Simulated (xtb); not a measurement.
# C8H16 (1-octene) at GFN2-xTB

Aim: the energy change on altering one bond length of C8H16 (1-octene) at GFN2-xTB, from 2 runs. 

The calculation is run with xtb 6.7.1.

### Step 1. The molecule

C8H16: 24 atoms, total charge 0, spin state singlet. SMILES: `C=CCCCCCC`. The coordinates come from a GFN2-xTB relaxation. This is one conformer, not always the lowest.

Some bond lengths: C1–C2 1.320 Å, C2–C3 1.496 Å, C3–C4 1.536 Å, C4–C5 1.529 Å, C5–C6 1.527 Å, C6–C7 1.527 Å, C7–C8 1.524 Å, C1–H9 1.077 Å, C1–H10 1.078 Å, C2–H11 1.082 Å, C3–H12 1.092 Å, C3–H13 1.092 Å, C4–H14 1.093 Å, C4–H15 1.093 Å, C5–H16 1.094 Å, C5–H17 1.092 Å. Some angles: C1–C2–C3 124.2°, C2–C3–C4 112.2°, C3–C4–C5 114.7°, C4–C5–C6 113.7°, C5–C6–C7 111.7°, C6–C7–C8 112.0°, C1–C2–H11 119.9°, C3–C2–H11 115.9°, C2–C1–H9 122.3°, C2–C1–H10 121.6°.

### Step 2. Energy and forces at GFN2-xTB

The input, .CHRG:

```
0
```

The input, .UHF:

```
0
```

The input, mol.xyz:

```xyz
24
C8H16
C     -0.034160    -2.941150     2.403050
C     -0.353550    -2.018160     1.515800
C     -0.791220    -0.631160     1.866560
C      0.333390     0.398300     1.679570
C      0.905510     0.468070     0.263430
C     -0.108940     0.913880    -0.787290
C      0.535260     1.071910    -2.162820
C     -0.470340     1.524010    -3.214650
H      0.288770    -3.927520     2.115450
H     -0.088930    -2.749270     3.462480
H     -0.293720    -2.241910     0.459030
H     -1.646190    -0.350060     1.248490
H     -1.106310    -0.603680     2.912100
H      1.144400     0.148540     2.367980
H     -0.049240     1.383310     1.958940
H      1.737100     1.178180     0.268180
H      1.313150    -0.506030    -0.013410
H     -0.548420     1.867380    -0.483280
H     -0.916420     0.183070    -0.859370
H      1.346310     1.801270    -2.100150
H      0.973180     0.118000    -2.466230
H      0.010450     1.629140    -4.184590
H     -1.276900     0.800070    -3.308540
H     -0.903170     2.483780    -2.940730
```

Run with:

```console
xtb --json --grad -- mol.xyz > out.txt 2> xtb.err
```

What it wrote:

```text
* xtb version 6.7.1
[...]
          :  # basis functions                  48          :
[...]
          :  # electrons                        48          :
[...]
          :  Hamiltonian                  GFN2-xTB          :
[...]
          :  net charge                          0          :
          :  unpaired electrons                  0          :
[...]
   *** convergence criteria satisfied after 10 iterations ***
[...]
         ::                     SUMMARY                     ::
         :::::::::::::::::::::::::::::::::::::::::::::::::::::
         :: total energy             -25.261987546148 Eh    ::
         :: gradient norm              0.000382934218 Eh/a0 ::
         :: HOMO-LUMO gap              5.373216810443 eV    ::
         ::.................................................::
         :: SCC energy               -25.670864768491 Eh    ::
         :: -> isotropic ES            0.004289581895 Eh    ::
         :: -> anisotropic ES          0.007595612584 Eh    ::
         :: -> anisotropic XC          0.017659172037 Eh    ::
         :: -> dispersion             -0.014992913924 Eh    ::
         :: repulsion energy           0.408877222343 Eh    ::
         :: add. restraining           0.000000000000 Eh    ::
         :: total charge               0.000000000000 e     ::
         :::::::::::::::::::::::::::::::::::::::::::::::::::::
[...]
        24        2.0000           -0.3955161             -10.7625 (HOMO)
        25                         -0.1980540              -5.3893 (LUMO)
[...]
     #   Z          covCN         q      C6AA      α(0)
     1   6          2.837    -0.095    30.376     9.032
     2   6          2.886    -0.026    28.638     8.773
     3   6          3.805    -0.058    21.620     6.619
     4   6          3.802    -0.053    21.529     6.606
     5   6          3.802    -0.057    21.606     6.618
     6   6          3.802    -0.058    21.614     6.619
     7   6          3.801    -0.053    21.520     6.605
     8   6          3.752    -0.102    22.502     6.765
     9   1          0.926     0.031     2.571     2.507
    10   1          0.926     0.033     2.539     2.492
    11   1          0.925     0.031     2.568     2.506
    12   1          0.924     0.037     2.484     2.465
    13   1          0.924     0.035     2.522     2.484
    14   1          0.924     0.031     2.579     2.512
[...]
molecular dipole:
                 x           y           z       tot (Debye)
 q only:       -0.036       0.135      -0.041
   full:       -0.026       0.144      -0.045       0.390
molecular quadrupole (traceless):
[...]
          | TOTAL ENERGY              -25.261987546148 Eh   |
          | GRADIENT NORM               0.000382934218 Eh/α |
          | HOMO-LUMO GAP               5.373216810443 eV   |
           -------------------------------------------------
[...]
```

Standard error:

```text
normal termination of xtb
```

It took 0.047 s on 1 thread of Arm Neoverse N1, shared host.

### Step 3. The distorted shape: energy and one-electron properties at GFN2-xTB

The input, in.coord:

```
$coord angs
    -0.1551310    -3.0497290     2.3889680  C
    -0.4745210    -2.1267390     1.5017180  C
    -0.9121910    -0.7397390     1.8524780  C
     0.2124190     0.2897210     1.6654880  C
     0.7845390     0.3594910     0.2493480  C
    -0.2299110     0.8053010    -0.8013720  C
     0.4142890     0.9633310    -2.1769020  C
    -0.5913110     1.4154310    -3.2287320  C
     0.1677990    -4.0360990     2.1013680  H
    -0.2099010    -2.8578490     3.4483980  H
    -0.4146910    -2.3504890     0.4449480  H
    -1.7671610    -0.4586390     1.2344080  H
    -1.2272810    -0.7122590     2.8980180  H
     1.0234290     0.0399610     2.3538980  H
    -0.1702110     1.2747310     1.9448580  H
     1.6161290     1.0696010     0.2540980  H
     1.1921790    -0.6146090    -0.0274920  H
    -0.6693910     1.7588010    -0.4973620  H
    -1.0373910     0.0744910    -0.8734520  H
     1.2253390     1.6926910    -2.1142320  H
     0.8522090     0.0094210    -2.4803120  H
    -0.1105210     1.5205610    -4.1986720  H
    -1.2769000     0.8000700    -3.3085400  H
    -1.0241410     2.3752010    -2.9548120  H
$end
```

Run with:

```console
xtb in.coord --gfn 2 -v --molden --chrg 0 --vfukui -P 1 > xtb.out
```

What it wrote, cut to the lines that bear on the results:

```text
* xtb version 6.7.1
[...]
          :  # basis functions                  48          :
[...]
          :  # electrons                        48          :
[...]
          :  Hamiltonian                  GFN2-xTB          :
[...]
          :  net charge                          0          :
          :  unpaired electrons                  0          :
[...]
   *** convergence criteria satisfied after 10 iterations ***
[...]
         ::                     SUMMARY                     ::
         :::::::::::::::::::::::::::::::::::::::::::::::::::::
         :: total energy             -25.239288296229 Eh    ::
         :: gradient norm              0.239758473522 Eh/a0 ::
         :: HOMO-LUMO gap              5.372604537950 eV    ::
         ::.................................................::
         :: HOMO orbital eigv.       -10.762848363355 eV    ::
         :: LUMO orbital eigv.        -5.390243825405 eV    ::
         ::.................................................::
         :: SCC energy               -25.689187949202 Eh    ::
         :: -> isotropic ES            0.004573108746 Eh    ::
         :: -> anisotropic ES          0.006882767082 Eh    ::
         :: -> anisotropic XC          0.016892080566 Eh    ::
         :: -> dispersion             -0.014991814595 Eh    ::
         :: repulsion energy           0.449899652973 Eh    ::
         :: add. restraining           0.000000000000 Eh    ::
         :: total charge              -0.000000000000 e     ::
[...]
        24        2.0000           -0.3955274             -10.7628 (HOMO)
        25                         -0.1980878              -5.3902 (LUMO)
[...]
molecular dipole:
                 x           y           z       tot (Debye)
 q only:       -0.075       0.108      -0.055
   full:       -0.064       0.117      -0.054       0.365
molecular quadrupole (traceless):
[...]
          | TOTAL ENERGY              -25.239288296229 Eh   |
          | GRADIENT NORM               0.239758473522 Eh/α |
          | HOMO-LUMO GAP               5.372604537950 eV   |
           -------------------------------------------------
[...]
```

Standard error:

```text
normal termination of xtb
```

Wall time 0.1 s (1 thread of Arm Neoverse N1, shared host).

Atomic charges (e):

```
atom  Mulliken
  C1    -0.095
  C2    -0.026
  C3    -0.058
  C4    -0.053
  C5    -0.057
  C6    -0.058
  C7    -0.053
  C8    -0.117
  H9    +0.031
 H10    +0.033
 H11    +0.031
 H12    +0.037
 H13    +0.034
 H14    +0.030
 H15    +0.030
 H16    +0.027
 H17    +0.032
 H18    +0.029
 H19    +0.032
 H20    +0.026
 H21    +0.027
 H22    +0.028
 H23    +0.061
 H24    +0.029
```

### Step 4. What came out

At GFN2-xTB:

| quantity | value |
| --- | --- |
| first shape: total energy | -25.26199 Eh |
| first shape: dipole moment | 0.39 D |
| first shape: HOMO energy | -10.76 eV |
| first shape: LUMO energy | -5.39 eV |
| first shape: HOMO–LUMO gap | 5.37 eV |
| first shape: dispersion energy | -39.36 kJ/mol |
| first shape: largest force on an atom | 0.012 eV/Å |
| first shape: mean polarisability (D4 model) | 97.7 bohr³ |
| distorted shape: total energy | -25.23929 Eh |
| distorted shape: dipole moment | 0.36 D |
| distorted shape: HOMO energy | -10.76 eV |
| distorted shape: LUMO energy | -5.39 eV |
| distorted shape: HOMO–LUMO gap | 5.37 eV |
| distorted shape: dispersion energy | -39.36 kJ/mol |
| distorted shape: mean polarisability (D4 model) | 97.7 bohr³ |
| energy change with the C8–H23 bond shortened from 1.088 to 0.925 Å | 0.618 eV |

With the C8–H23 bond shortened from 1.088 to 0.925 Å the energy rises by 0.62 eV (59.6 kJ/mol). Mulliken charges (first shape) run from -0.10 on C8 to +0.04 on H12. Mulliken charges (distorted shape) run from -0.12 on C8 to +0.06 on H23.
